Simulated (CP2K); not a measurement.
# A workflow on AlSiH3F2 (SMILES [F][Al]([F])[SiH3])

We compute a geometry optimisation (GFN0-xTB), then a structure relaxation (GFN0-xTB), then a geometry optimisation (GFN0-xTB), then a structure relaxation (GFN0-xTB), then a structure relaxation (GFN0-xTB), then a structure relaxation (GFN0-xTB) of AlSiH3F2. 

The results are computed with CP2K 2026.2.

2 further runs of the same task are left out: 2 that didn't finish.

### 1 The molecule

AlSiH3F2: 7 atoms, total charge 0, spin state singlet. As SMILES, `[F][Al]([F])[SiH3]`. 

Bond lengths: F1–Al2 1.643 Å, Al2–F3 1.644 Å, Al2–Si4 2.431 Å, Si4–H5 1.488 Å, Si4–H6 1.486 Å, Si4–H7 1.488 Å. Angles: F1–Al2–F3 117.0°, F1–Al2–Si4 122.2°, F3–Al2–Si4 120.8°, Al2–Si4–H5 109.6°, Al2–Si4–H6 111.0°, Al2–Si4–H7 109.7°, H5–Si4–H6 109.1°, H5–Si4–H7 108.4°, H6–Si4–H7 109.1°.

### 2 A geometry optimisation at GFN0-xTB (held atoms (6, 4), held value 1.4858 angstrom, restraint k 0.5 a.u.) (run 1)

The input, molecule.inp:

```
&GLOBAL
   PROJECT_NAME molecule
   RUN_TYPE GEO_OPT
   PRINT_LEVEL LOW
&END GLOBAL
&FORCE_EVAL
   METHOD Quickstep
   &DFT
      CHARGE 0
      MULTIPLICITY 1
      &QS
         METHOD XTB
         EPS_DEFAULT 1.0E-10
         &XTB
            GFN_TYPE 0
            CHECK_ATOMIC_CHARGES F
         &END XTB
      &END QS
      # no periodic images
      &POISSON
         PERIODIC NONE
         POISSON_SOLVER ANALYTIC
      &END POISSON
      &SCF
         SCF_GUESS ATOMIC
         EPS_SCF 1.0E-07
         MAX_SCF 150
         ADDED_MOS 8
         &DIAGONALIZATION
            ALGORITHM STANDARD
         &END DIAGONALIZATION
         &MIXING
            METHOD DIRECT_P_MIXING
            ALPHA 0.4
         &END MIXING
         &SMEAR ON
            METHOD FERMI_DIRAC
            ELECTRONIC_TEMPERATURE [K] 300
         &END SMEAR
      &END SCF
      # extra output
      &PRINT
         &MOMENTS
            PERIODIC F
            REFERENCE COM
            MAX_MOMENT 1
         &END MOMENTS
         &MULLIKEN OFF
         &END MULLIKEN
         &HIRSHFELD OFF
         &END HIRSHFELD
      &END PRINT
   &END DFT
   # structure
   &SUBSYS
      # box in angstrom
      &CELL
         ABC [angstrom] 11 12.4 12.1
         PERIODIC NONE
      &END CELL
      &COORD
         SCALED T
         F    0.63435000   0.46661395   0.67049587
         Al   0.58937727   0.44186395   0.54349587
         F    0.61636818   0.32058169   0.49450413
         Si   0.48745909   0.57683976   0.43107438
         H    0.55988636   0.59788008   0.32950413
         H    0.47242300   0.67941831   0.49304835
         H    0.36565000   0.53636395   0.39741322
      &END COORD
      &COLVAR
         &DISTANCE
            ATOMS 6 4
         &END DISTANCE
      &END COLVAR
   &END SUBSYS
&END FORCE_EVAL
# ionic moves
&MOTION
   &GEO_OPT
      OPTIMIZER BFGS
      MAX_ITER 100
      MAX_FORCE 0.001
      RMS_FORCE 6.7E-04
   &END GEO_OPT
   &CONSTRAINT
      &COLLECTIVE
         COLVAR 1
         INTERMOLECULAR T
         TARGET [angstrom] 1.4858
         &RESTRAINT
            K 0.5
         &END RESTRAINT
      &END COLLECTIVE
   &END CONSTRAINT
   &PRINT
      &TRAJECTORY
         &EACH
            GEO_OPT 1
         &END EACH
      &END TRAJECTORY
      &FORCES ON
         &EACH
            GEO_OPT 1
         &END EACH
      &END FORCES
      &RESTART OFF
      &END RESTART
      &RESTART_HISTORY OFF
      &END RESTART_HISTORY
   &END PRINT
&END MOTION
```

On the command line:

```
OMP_NUM_THREADS=1 cp2k.psmp -i molecule.inp > molecule.out 2>&1
```

The program printed:

```text
CP2K| version string:                                       CP2K version 2026.2
[...]
 GLOBAL| Method name                                                        CP2K
[...]
 GLOBAL| Run type                                                        GEO_OPT
[...]
                             - Atoms:                                          7
[...]
                             - Spherical basis functions:                     32
[...]
 Number of electrons:                                                         24
[...]
 ENERGY| Total FORCE_EVAL ( QS ) energy [hartree]            -12.628500879196130
[...]
 OPT| Step number                                                              0
[...]
 OPT| Total energy [hartree]                                      -12.6285008792
[...]
 OPT| Step number                                                             10
[...]
 OPT| Total energy [hartree]                                      -12.6373764518
[...]
 OPT| Step number                                                             11
[...]
 OPT| Total energy [hartree]                                      -12.6373772065
[...]
 ***                    GEOMETRY OPTIMIZATION COMPLETED                      ***
[...]
  Fermi energy:                                                -0.30643872009979
[...]
 TB_DIPOLE| Moment [Debye]         -1.31289160       1.99661659      -1.55371854
 TB_DIPOLE| Derivative [a.u.]       0.00000000       0.00000000       0.00000000
 ENERGY| Total FORCE_EVAL ( QS ) energy [hartree]            -12.637377206521910
[...]
```

It took 0.59 s on 1 thread of Arm Neoverse N1, shared host; peak memory 0.14 GiB.

The path in brief:

```csv
step,energy from the first frame kept (eV)
1,0.0000
2,-0.0389
3,-0.0789
4,-0.0770
5,-0.0896
6,-0.0964
7,-0.1004
8,-0.1013
9,-0.1018
10,-0.1020
11,-0.1020
12,-0.1020
```

After the run. Bond lengths: F1–Al2 1.693 Å, Al2–F3 1.694 Å, Al2–Si4 2.358 Å, Si4–H5 1.478 Å, Si4–H6 1.485 Å, Si4–H7 1.478 Å. Angles: F1–Al2–F3 98.7°, F1–Al2–Si4 131.5°, F3–Al2–Si4 129.8°, Al2–Si4–H5 117.1°, Al2–Si4–H6 117.2°, Al2–Si4–H7 117.1°, H5–Si4–H6 100.9°, H5–Si4–H7 100.8°, H6–Si4–H7 100.9°.

### 3 A geometry optimisation at GFN0-xTB (held atoms (6, 4), held value 1.8573 angstrom, restraint k 0.5 a.u.) (run 2)

The input, qs.inp:

```
&GLOBAL
   PROJECT qs
   RUN_TYPE GEO_OPT
   PRINT_LEVEL LOW
&END GLOBAL

&FORCE_EVAL
   METHOD QUICKSTEP
   &DFT
      ! Quickstep
      &QS
         METHOD XTB
         EPS_DEFAULT 1.0E-10
         &XTB
            GFN_TYPE 0
            CHECK_ATOMIC_CHARGES F
         &END XTB
      &END QS
      ! cluster boundary conditions
      &POISSON
         PERIODIC NONE
         POISSON_SOLVER ANALYTIC
      &END POISSON
      &SCF
         SCF_GUESS ATOMIC
         EPS_SCF 1.0E-07
         MAX_SCF 150
         ADDED_MOS 8
         &DIAGONALIZATION
            ALGORITHM STANDARD
         &END DIAGONALIZATION
         &MIXING
            METHOD DIRECT_P_MIXING
            ALPHA 0.4
         &END MIXING
         &SMEAR ON
            METHOD FERMI_DIRAC
            ELECTRONIC_TEMPERATURE [K] 300
         &END SMEAR
      &END SCF
      &PRINT
         &MOMENTS
            PERIODIC F
            REFERENCE COM
            MAX_MOMENT 1
         &END MOMENTS
         &MULLIKEN OFF
         &END MULLIKEN
         &HIRSHFELD OFF
         &END HIRSHFELD
      &END PRINT
   &END DFT
   ! atoms, cell and kinds
   &SUBSYS
      &CELL
         ABC 11 12.8 12.1
         PERIODIC NONE
      &END CELL
      &COORD
         SCALED T
         F    0.63435000   0.45523395   0.67049587
         Al   0.58937727   0.43125738   0.54349587
         F    0.61636818   0.31376520   0.49450413
         Si   0.48745909   0.56201520   0.43107438
         H    0.55988636   0.58239801   0.32950413
         H    0.46866355   0.68623480   0.50854388
         H    0.36565000   0.52280426   0.39741322
      &END COORD
      &COLVAR
         &DISTANCE
            ATOMS 6 4
         &END DISTANCE
      &END COLVAR
   &END SUBSYS
&END FORCE_EVAL

! ionic moves
&MOTION
   &GEO_OPT
      OPTIMIZER BFGS
      MAX_ITER 100
      MAX_FORCE 0.001
      RMS_FORCE 6.7E-04
   &END GEO_OPT
   &CONSTRAINT
      &COLLECTIVE
         COLVAR 1
         INTERMOLECULAR T
         TARGET [angstrom] 1.8573
         &RESTRAINT
            K 0.5
         &END RESTRAINT
      &END COLLECTIVE
   &END CONSTRAINT
   &PRINT
      &TRAJECTORY
         &EACH
            GEO_OPT 1
         &END EACH
      &END TRAJECTORY
      &FORCES ON
         &EACH
            GEO_OPT 1
         &END EACH
      &END FORCES
      &RESTART OFF
      &END RESTART
      &RESTART_HISTORY OFF
      &END RESTART_HISTORY
   &END PRINT
&END MOTION
```

On the command line:

```
OMP_NUM_THREADS=1 cp2k.psmp -i qs.inp -o qs.out
```

The program printed:

```text
CP2K| version string:                                       CP2K version 2026.2
[...]
 GLOBAL| Method name                                                        CP2K
[...]
 GLOBAL| Run type                                                        GEO_OPT
[...]
                             - Atoms:                                          7
[...]
                             - Spherical basis functions:                     32
[...]
 Number of electrons:                                                         24
[...]
 ENERGY| Total FORCE_EVAL ( QS ) energy [hartree]            -12.609939124343960
[...]
 OPT| Step number                                                              0
[...]
 OPT| Total energy [hartree]                                      -12.6099391243
[...]
 OPT| Step number                                                             44
[...]
 OPT| Total energy [hartree]                                      -12.6273794883
[...]
 OPT| Step number                                                             45
[...]
 OPT| Total energy [hartree]                                      -12.6273800379
[...]
 ***                    GEOMETRY OPTIMIZATION COMPLETED                      ***
[...]
  Fermi energy:                                                -0.32154297768067
[...]
 TB_DIPOLE| Moment [Debye]         -3.21985768       1.04544631      -7.44309170
 TB_DIPOLE| Derivative [a.u.]       0.00000000       0.00000000       0.00000000
 ENERGY| Total FORCE_EVAL ( QS ) energy [hartree]            -12.627380037855206
[...]
```

Wall time 1.1 s (1 thread of Arm Neoverse N1, shared host); peak memory 0.14 GiB.

Step by step:

```csv
step,energy from the first frame kept (eV)
1,0.0000
3,-1.7831
5,-2.0309
7,-2.0610
9,-2.0702
11,-2.0739
13,-2.0783
15,-2.0903
17,-2.0917
19,-2.1104
21,-2.1211
23,-2.1087
25,-2.1518
27,-2.1581
29,-2.1321
31,-2.1751
33,-2.1850
35,-2.1761
37,-2.2050
39,-2.2084
41,-2.2087
43,-2.2089
45,-2.2090
46,-2.2090
```

After the run. Bond lengths: F1–Al2 1.688 Å, Al2–F3 1.714 Å, Al2–Si4 2.298 Å, Si4–H5 1.451 Å, Si4–H7 1.451 Å. Angles: F1–Al2–F3 94.2°, F1–Al2–Si4 129.3°, F3–Al2–Si4 136.5°, Al2–Si4–H5 127.0°, Al2–Si4–H7 126.9°, H5–Si4–H7 104.0°. A long bond or contact: Si4–H6 1.856 Å.

### 4 A structure relaxation at GFN0-xTB (held atoms (6, 4), held value 2.2287 angstrom, restraint k 0.5 a.u.) (run 3)

The input, job.inp:

```
&GLOBAL
  PROJECT job
  RUN_TYPE GEO_OPT
  PRINT_LEVEL LOW
&END

&FORCE_EVAL
  METHOD Quickstep
  &DFT
    # Quickstep
    &QS
      METHOD XTB
      EPS_DEFAULT 1.0E-10
      &XTB
        GFN_TYPE 0
        CHECK_ATOMIC_CHARGES F
      &END
    &END
    &POISSON
      PERIODIC NONE
      POISSON_SOLVER ANALYTIC
    &END
    # SCF settings
    &SCF
      SCF_GUESS ATOMIC
      EPS_SCF 1.0E-07
      MAX_SCF 150
      ADDED_MOS 8
      &DIAGONALIZATION
        ALGORITHM STANDARD
      &END
      &MIXING
        METHOD DIRECT_P_MIXING
        ALPHA 0.4
      &END
      &SMEAR ON
        METHOD FERMI_DIRAC
        ELECTRONIC_TEMPERATURE [K] 300
      &END
    &END
    # extra output
    &PRINT
      &MOMENTS
        PERIODIC F
        REFERENCE COM
        MAX_MOMENT 1
      &END
      &MULLIKEN OFF
      &END
      &HIRSHFELD OFF
      &END
    &END
  &END
  # atoms, cell and kinds
  &SUBSYS
    &CELL
      ABC 11 13.1 12.1
      PERIODIC NONE
    &END
    &COORD
      SCALED T
      F    0.63435000   0.44412363   0.67049587
      Al   0.58937727   0.42069615   0.54349587
      F    0.61636818   0.30589462   0.49450413
      Si   0.48745909   0.54845950   0.43107438
      H    0.55988636   0.56837553   0.32950413
      H    0.46490500   0.69410538   0.52403529
      H    0.36565000   0.51014653   0.39741322
    &END
    &COLVAR
      &DISTANCE
        ATOMS 6 4
      &END
    &END
  &END
&END

&MOTION
  &GEO_OPT
    OPTIMIZER BFGS
    MAX_ITER 100
    MAX_FORCE 0.001
    RMS_FORCE 6.7E-04
  &END
  &CONSTRAINT
    &COLLECTIVE
      COLVAR 1
      INTERMOLECULAR T
      TARGET [angstrom] 2.2287
      &RESTRAINT
        K 0.5
      &END
    &END
  &END
  # extra output
  &PRINT
    &TRAJECTORY
      &EACH
        GEO_OPT 1
      &END
    &END
    &FORCES ON
      &EACH
        GEO_OPT 1
      &END
    &END
    &RESTART OFF
    &END
    &RESTART_HISTORY OFF
    &END
  &END
&END
```

On the command line:

```
OMP_NUM_THREADS=1 cp2k.psmp job.inp > job.out
```

The program printed:

```text
CP2K| version string:                                       CP2K version 2026.2
[...]
 GLOBAL| Method name                                                        CP2K
[...]
 GLOBAL| Run type                                                        GEO_OPT
[...]
                             - Atoms:                                          7
[...]
                             - Spherical basis functions:                     32
[...]
 Number of electrons:                                                         24
[...]
 ENERGY| Total FORCE_EVAL ( QS ) energy [hartree]            -12.591140577532817
[...]
 OPT| Step number                                                              0
[...]
 OPT| Total energy [hartree]                                      -12.5911405775
[...]
 OPT| Step number                                                             88
[...]
 OPT| Total energy [hartree]                                      -12.6679575120
[...]
 OPT| Step number                                                             89
[...]
 OPT| Total energy [hartree]                                      -12.6679575269
[...]
 ***                    GEOMETRY OPTIMIZATION COMPLETED                      ***
[...]
  Fermi energy:                                                -0.34920117497182
[...]
 TB_DIPOLE| Moment [Debye]         -1.74098746       1.81739458      -8.03778504
 TB_DIPOLE| Derivative [a.u.]       0.00000000       0.00000000       0.00000000
 ENERGY| Total FORCE_EVAL ( QS ) energy [hartree]            -12.667957526874838
[...]
```

Wall time 1.6 s (1 thread of Arm Neoverse N1, shared host); peak memory 0.14 GiB.

Steps, from the record of the run:

```csv
step,energy from the first frame kept (eV)
1,0.0000
5,-0.4763
9,-0.5341
13,-0.5812
17,-0.7214
21,2.7460
25,-1.2997
29,-1.4037
33,-1.4225
37,-1.4518
41,-1.6602
45,-2.0576
49,-2.1569
53,-2.1649
57,-2.1718
61,-2.1765
65,-2.1837
69,-2.1901
73,-2.1913
77,-2.1934
81,-2.1939
85,-2.1940
89,-2.1940
90,-2.1940
```

After the run. Bond lengths: F1–Al2 1.682 Å, Al2–F3 1.682 Å, Al2–Si4 2.298 Å, Si4–H5 1.478 Å, Al2–H6 1.563 Å, Si4–H7 1.467 Å. Angles: F1–Al2–F3 108.1°, F1–Al2–Si4 124.7°, F3–Al2–Si4 124.7°, F1–Al2–H6 110.1°, F3–Al2–H6 110.1°, Si4–Al2–H6 68.1°, Al2–Si4–H5 145.9°, Al2–Si4–H7 116.7°, H5–Si4–H7 97.4°.

### 5 A geometry optimisation at GFN0-xTB (held atoms (6, 4), held value 2.6002 angstrom, restraint k 0.5 a.u.) (run 4)

The input, qs.inp:

```
&GLOBAL
 PROJECT qs
 RUN_TYPE GEO_OPT
 PRINT_LEVEL LOW
&END GLOBAL

&MOTION
 &GEO_OPT
  OPTIMIZER BFGS
  MAX_ITER 100
  MAX_FORCE 0.001
  RMS_FORCE 6.7E-04
 &END GEO_OPT
 &CONSTRAINT
  &COLLECTIVE
   COLVAR 1
   INTERMOLECULAR T
   TARGET [angstrom] 2.6002
   &RESTRAINT
    K 0.5
   &END RESTRAINT
  &END COLLECTIVE
 &END CONSTRAINT
 &PRINT
  &TRAJECTORY
   &EACH
    GEO_OPT 1
   &END EACH
  &END TRAJECTORY
  &FORCES ON
   &EACH
    GEO_OPT 1
   &END EACH
  &END FORCES
  &RESTART OFF
  &END RESTART
  &RESTART_HISTORY OFF
  &END RESTART_HISTORY
 &END PRINT
&END MOTION

&FORCE_EVAL
 METHOD QS
 &DFT
  CHARGE 0
  MULTIPLICITY 1
  &QS
   METHOD XTB
   EPS_DEFAULT 1.0E-10
   &XTB
    GFN_TYPE 0
    CHECK_ATOMIC_CHARGES F
   &END XTB
  &END QS
  &POISSON
   PERIODIC NONE
   POISSON_SOLVER ANALYTIC
  &END POISSON
  &SCF
   SCF_GUESS ATOMIC
   EPS_SCF 1.0E-07
   MAX_SCF 150
   ADDED_MOS 8
   &DIAGONALIZATION
    ALGORITHM STANDARD
   &END DIAGONALIZATION
   &MIXING
    METHOD DIRECT_P_MIXING
    ALPHA 0.4
   &END MIXING
   &SMEAR ON
    METHOD FERMI_DIRAC
    ELECTRONIC_TEMPERATURE [K] 300
   &END SMEAR
  &END SCF
  &PRINT
   &MOMENTS
    PERIODIC F
    REFERENCE COM
    MAX_MOMENT 1
   &END MOMENTS
   &MULLIKEN OFF
   &END MULLIKEN
   &HIRSHFELD OFF
   &END HIRSHFELD
  &END PRINT
 &END DFT
 &SUBSYS
  &CELL
   ABC [angstrom] 11 13.4 12.1
   PERIODIC NONE
  &END CELL
  &COORD
   SCALED T
   F    0.63435000   0.43350754   0.67049587
   Al   0.58937727   0.41060455   0.54349587
   F    0.61636818   0.29837321   0.49450413
   Si   0.48745909   0.53550754   0.43107438
   H    0.55988636   0.55497769   0.32950413
   H    0.46114545   0.70162679   0.53953091
   H    0.36565000   0.49805231   0.39741322
  &END COORD
  &COLVAR
   &DISTANCE
    ATOMS 6 4
   &END DISTANCE
  &END COLVAR
 &END SUBSYS
&END FORCE_EVAL
```

On the command line:

```
OMP_NUM_THREADS=1 cp2k.psmp qs.inp > qs.out
```

The program printed:

```text
CP2K| version string:                                       CP2K version 2026.2
[...]
 GLOBAL| Method name                                                        CP2K
[...]
 GLOBAL| Run type                                                        GEO_OPT
[...]
                             - Atoms:                                          7
[...]
                             - Spherical basis functions:                     32
[...]
 Number of electrons:                                                         24
[...]
 ENERGY| Total FORCE_EVAL ( QS ) energy [hartree]            -12.579271032906842
[...]
 OPT| Step number                                                              0
[...]
 OPT| Total energy [hartree]                                      -12.5792710329
[...]
 OPT| Step number                                                             80
[...]
 OPT| Total energy [hartree]                                      -12.6858648308
[...]
 OPT| Step number                                                             81
[...]
 OPT| Total energy [hartree]                                      -12.6858648874
[...]
 ***                    GEOMETRY OPTIMIZATION COMPLETED                      ***
[...]
  Fermi energy:                                                -0.34865577380815
[...]
 TB_DIPOLE| Moment [Debye]         -1.76102812       0.40666140      -9.04423930
 TB_DIPOLE| Derivative [a.u.]       0.00000000       0.00000000       0.00000000
 ENERGY| Total FORCE_EVAL ( QS ) energy [hartree]            -12.685864887397711
[...]
```

Run time: 1.6 s. Hardware: 1 thread of Arm Neoverse N1, shared host; peak memory 0.14 GiB.

Steps, from the record of the run:

```csv
step,energy from the first frame kept (eV)
1,0.0000
5,-0.2605
9,-0.3263
13,-0.3926
17,-0.5922
21,-1.2172
25,-1.7023
29,-1.8011
33,-1.8475
37,-1.8640
41,-2.4059
45,-2.6383
49,-2.6819
53,-2.7107
57,-2.7215
61,-2.7290
65,-2.7339
69,-2.7364
73,-2.7381
77,-2.7384
81,-2.7385
82,-2.7385
```

After the run. Bond lengths: F1–Al2 1.684 Å, Al2–F3 1.684 Å, Al2–Si4 2.321 Å, Si4–H5 1.467 Å, Al2–H6 1.547 Å, Si4–H7 1.472 Å. Angles: F1–Al2–F3 106.2°, F1–Al2–Si4 122.5°, F3–Al2–Si4 122.5°, F1–Al2–H6 109.8°, F3–Al2–H6 109.8°, Si4–Al2–H6 82.2°, Al2–Si4–H5 146.3°, Al2–Si4–H7 116.0°, H5–Si4–H7 97.7°.

[end of part 1 of 2]
